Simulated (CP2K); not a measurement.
# GFN1-xTB run of C2H7NOSi (SMILES O[SiH]1CCN1)

Aim: the energy difference between two shapes of C2H7NOSi at GFN1-xTB, from 2 runs. 

The results are computed with CP2K 2026.2.

3 further runs of the same task are left out: 2 that didn't finish, 1 set aside as unsound or not needed.

### 1 Starting point

C2H7NOSi has 12 atoms, charge 0, and is taken as a singlet. SMILES: `O[SiH]1CCN1`. Geometry: a rough force-field guess. This is one conformer, not always the lowest.

Bond lengths: O1–Si2 1.594 Å, Si2–C3 1.864 Å, C3–C4 1.595 Å, Si2–N5 1.707 Å, C4–N5 1.499 Å, O1–H6 1.036 Å, Si2–H7 1.502 Å, C3–H8 1.027 Å, C3–H9 1.116 Å, C4–H10 1.029 Å, C4–H11 1.101 Å, N5–H12 1.047 Å. Some angles: O1–Si2–C3 118.6°, O1–Si2–N5 105.2°, C3–Si2–N5 76.3°, Si2–C3–C4 86.2°, C3–C4–N5 91.1°, Si2–N5–C4 95.1°, O1–Si2–H7 116.7°, C3–Si2–H7 120.8°, N5–Si2–H7 107.9°, Si2–O1–H6 113.0°.

### 2 The energy at GFN1-xTB

molecule.inp reads:

```
&GLOBAL
 PROJECT_NAME molecule
 RUN_TYPE ENERGY
 PRINT_LEVEL MEDIUM
&END GLOBAL

&FORCE_EVAL
 METHOD QS
 &DFT
  ! Quickstep
  &QS
   METHOD XTB
   EPS_DEFAULT 1.0E-10
   &XTB
    GFN_TYPE 1
    CHECK_ATOMIC_CHARGES F
   &END XTB
  &END QS
  &POISSON
   PERIODIC NONE
   POISSON_SOLVER ANALYTIC
  &END POISSON
  &SCF
   SCF_GUESS ATOMIC
   EPS_SCF 1.0E-06
   MAX_SCF 100
   ADDED_MOS 4
   &DIAGONALIZATION
    ALGORITHM STANDARD
   &END DIAGONALIZATION
   &MIXING
    METHOD BROYDEN_MIXING
    ALPHA 0.2
    NBUFFER 8
   &END MIXING
   &SMEAR ON
    METHOD FERMI_DIRAC
    ELECTRONIC_TEMPERATURE [K] 300
   &END SMEAR
  &END SCF
  &PRINT
   &MOMENTS
    PERIODIC F
    REFERENCE COM
    MAX_MOMENT 1
   &END MOMENTS
   &MO ON
    ENERGIES T
    OCCUPATION_NUMBERS T
    NDIGITS 6
    &EACH
     QS_SCF 0
    &END EACH
    ADD_LAST NUMERIC
   &END MO
   &HIRSHFELD OFF
   &END HIRSHFELD
  &END PRINT
 &END DFT
 ! structure
 &SUBSYS
  ! box in angstrom
  &CELL
   ABC 20 19.8 20.1
   PERIODIC NONE
  &END CELL
  &COORD
   SCALED T
   O    0.43346750   0.50093687   0.58724378
   Si   0.50716750   0.49684596   0.55737811
   C    0.52235750   0.44161364   0.48384577
   C    0.54941250   0.50794697   0.44774129
   N    0.50762250   0.55189141   0.49202985
   H    0.39987750   0.52438636   0.55550746
   H    0.56340250   0.51595707   0.60320398
   H    0.48113750   0.41848737   0.46358209
   H    0.56357750   0.40450758   0.49176119
   H    0.60012250   0.51653788   0.44967164
   H    0.52932250   0.51003788   0.39679602
   H    0.53343750   0.59549242   0.50653731
  &END COORD
 &END SUBSYS
&END FORCE_EVAL
```

The run is started by

```sh
OMP_NUM_THREADS=1 cp2k.psmp -i molecule.inp > molecule.out 2>&1
```

Output:

```text
CP2K| version string:                                       CP2K version 2026.2
[...]
 GLOBAL| Method name                                                        CP2K
[...]
 GLOBAL| Run type                                                         ENERGY
[...]
                             - Atoms:                                         12
[...]
                             - Spherical basis functions:                     39
[...]
 Number of electrons:                                                         30
[...]
     1 NoMix/Diag. 0.20E+00    0.0     0.74725667       -17.6216303770 -1.76E+01
[...]
    41 Broy./Diag. 0.20E+00    0.0     0.00000084       -17.7849356299 -8.32E-07
  *** SCF run converged in    41 steps ***
[...]
  Fermi energy:                                                -0.22051953388467
[...]
 TB_DIPOLE| Moment [Debye]          0.19961259       0.44424270      -0.42468780
 TB_DIPOLE| Derivative [a.u.]       0.00000000       0.00000000       0.00000000
[...]
 ENERGY| Total FORCE_EVAL ( QS ) energy [hartree]            -17.784935629928469
[...]
```

It took 0.41 s on 1 thread of Arm Neoverse V1, shared host.

### 3 The distorted shape, same level

job.inp reads:

```
&GLOBAL
 PROJECT_NAME job
 RUN_TYPE ENERGY
 PRINT_LEVEL MEDIUM
&END GLOBAL

&FORCE_EVAL
 METHOD QS
 &DFT
  &QS
   METHOD XTB
   EPS_DEFAULT 1.0E-10
   &XTB
    GFN_TYPE 1
    CHECK_ATOMIC_CHARGES F
   &END XTB
  &END QS
  &POISSON
   PERIODIC NONE
   POISSON_SOLVER ANALYTIC
  &END POISSON
  &SCF
   SCF_GUESS ATOMIC
   EPS_SCF 1.0E-06
   MAX_SCF 100
   ADDED_MOS 4
   &DIAGONALIZATION
    ALGORITHM STANDARD
   &END DIAGONALIZATION
   &MIXING
    METHOD BROYDEN_MIXING
    ALPHA 0.2
    NBUFFER 8
   &END MIXING
   &SMEAR ON
    METHOD FERMI_DIRAC
    ELECTRONIC_TEMPERATURE [K] 300
   &END SMEAR
  &END SCF
  &PRINT
   &MOMENTS
    PERIODIC F
    REFERENCE COM
    MAX_MOMENT 1
   &END MOMENTS
   &MO ON
    ENERGIES T
    OCCUPATION_NUMBERS T
    NDIGITS 6
    &EACH
     QS_SCF 0
    &END EACH
    ADD_LAST NUMERIC
   &END MO
   &HIRSHFELD OFF
   &END HIRSHFELD
  &END PRINT
 &END DFT
 # structure
 &SUBSYS
  # box in angstrom
  &CELL
   ABC 19.9 19.8 20.2
   PERIODIC NONE
  &END CELL
  &COORD
   SCALED T
   O    0.44912510   0.49397573   0.58768379
   Si   0.51228731   0.50100356   0.55484295
   C    0.53071812   0.44149381   0.48299394
   C    0.56017118   0.50247649   0.44816606
   N    0.50941716   0.54822114   0.49525498
   H    0.40218892   0.52229740   0.55422260
   H    0.57009711   0.51430301   0.60303101
   H    0.47960103   0.41960513   0.46545196
   H    0.57452515   0.40482785   0.49482601
   H    0.59781108   0.51383437   0.44554379
   H    0.52931942   0.49981528   0.39696899
   H    0.53085153   0.59517215   0.51186597
  &END COORD
 &END SUBSYS
&END FORCE_EVAL
```

The run is started by

```sh
OMP_NUM_THREADS=1 cp2k.psmp job.inp > job.out
```

Output:

```text
CP2K| version string:                                       CP2K version 2026.2
[...]
 GLOBAL| Method name                                                        CP2K
[...]
 GLOBAL| Run type                                                         ENERGY
[...]
                             - Atoms:                                         12
[...]
                             - Spherical basis functions:                     39
[...]
 Number of electrons:                                                         30
[...]
     1 NoMix/Diag. 0.20E+00    0.0     0.65561667       -17.3603977416 -1.74E+01
[...]
    50 Broy./Diag. 0.20E+00    0.0     0.00000034       -17.5254822625 -2.41E-06
  *** SCF run converged in    50 steps ***
[...]
  Fermi energy:                                                -0.25871902770774
[...]
 TB_DIPOLE| Moment [Debye]         -0.77789322       1.35242176      -0.54170069
 TB_DIPOLE| Derivative [a.u.]       0.00000000       0.00000000       0.00000000
[...]
 ENERGY| Total FORCE_EVAL ( QS ) energy [hartree]            -17.525482262537611
[...]
```

Run time: 0.4 s. Hardware: 1 thread of Arm Neoverse V1, shared host.

### 4 Results

At GFN1-xTB:

| quantity | value |
| --- | --- |
| first shape: total energy | -17.78494 Eh |
| first shape: dipole moment (from atomic charges alone) | 0.65 D |
| first shape: HOMO energy | -10.30 eV |
| first shape: LUMO energy | -5.10 eV |
| first shape: HOMO–LUMO gap | 5.20 eV |
| first shape: dispersion energy | -10.69 kJ/mol |
| distorted shape: total energy | -17.52548 Eh |
| distorted shape: dipole moment (from atomic charges alone) | 1.65 D |
| distorted shape: HOMO energy | -10.12 eV |
| distorted shape: LUMO energy | -6.14 eV |
| distorted shape: HOMO–LUMO gap | 3.98 eV |
| distorted shape: dispersion energy | -11.12 kJ/mol |
| energy change with the atoms displaced | 7.060 eV |

In words: With the atoms displaced the energy rises by 7.06 eV (163 kcal/mol). The first shape isn't relaxed at this level, so the change isn't measured from a minimum. The dipole (first shape) comes from point charges on the atoms alone, without atomic dipoles, so it is partial. The dipole (distorted shape) comes from point charges on the atoms alone, without atomic dipoles, so it is partial.
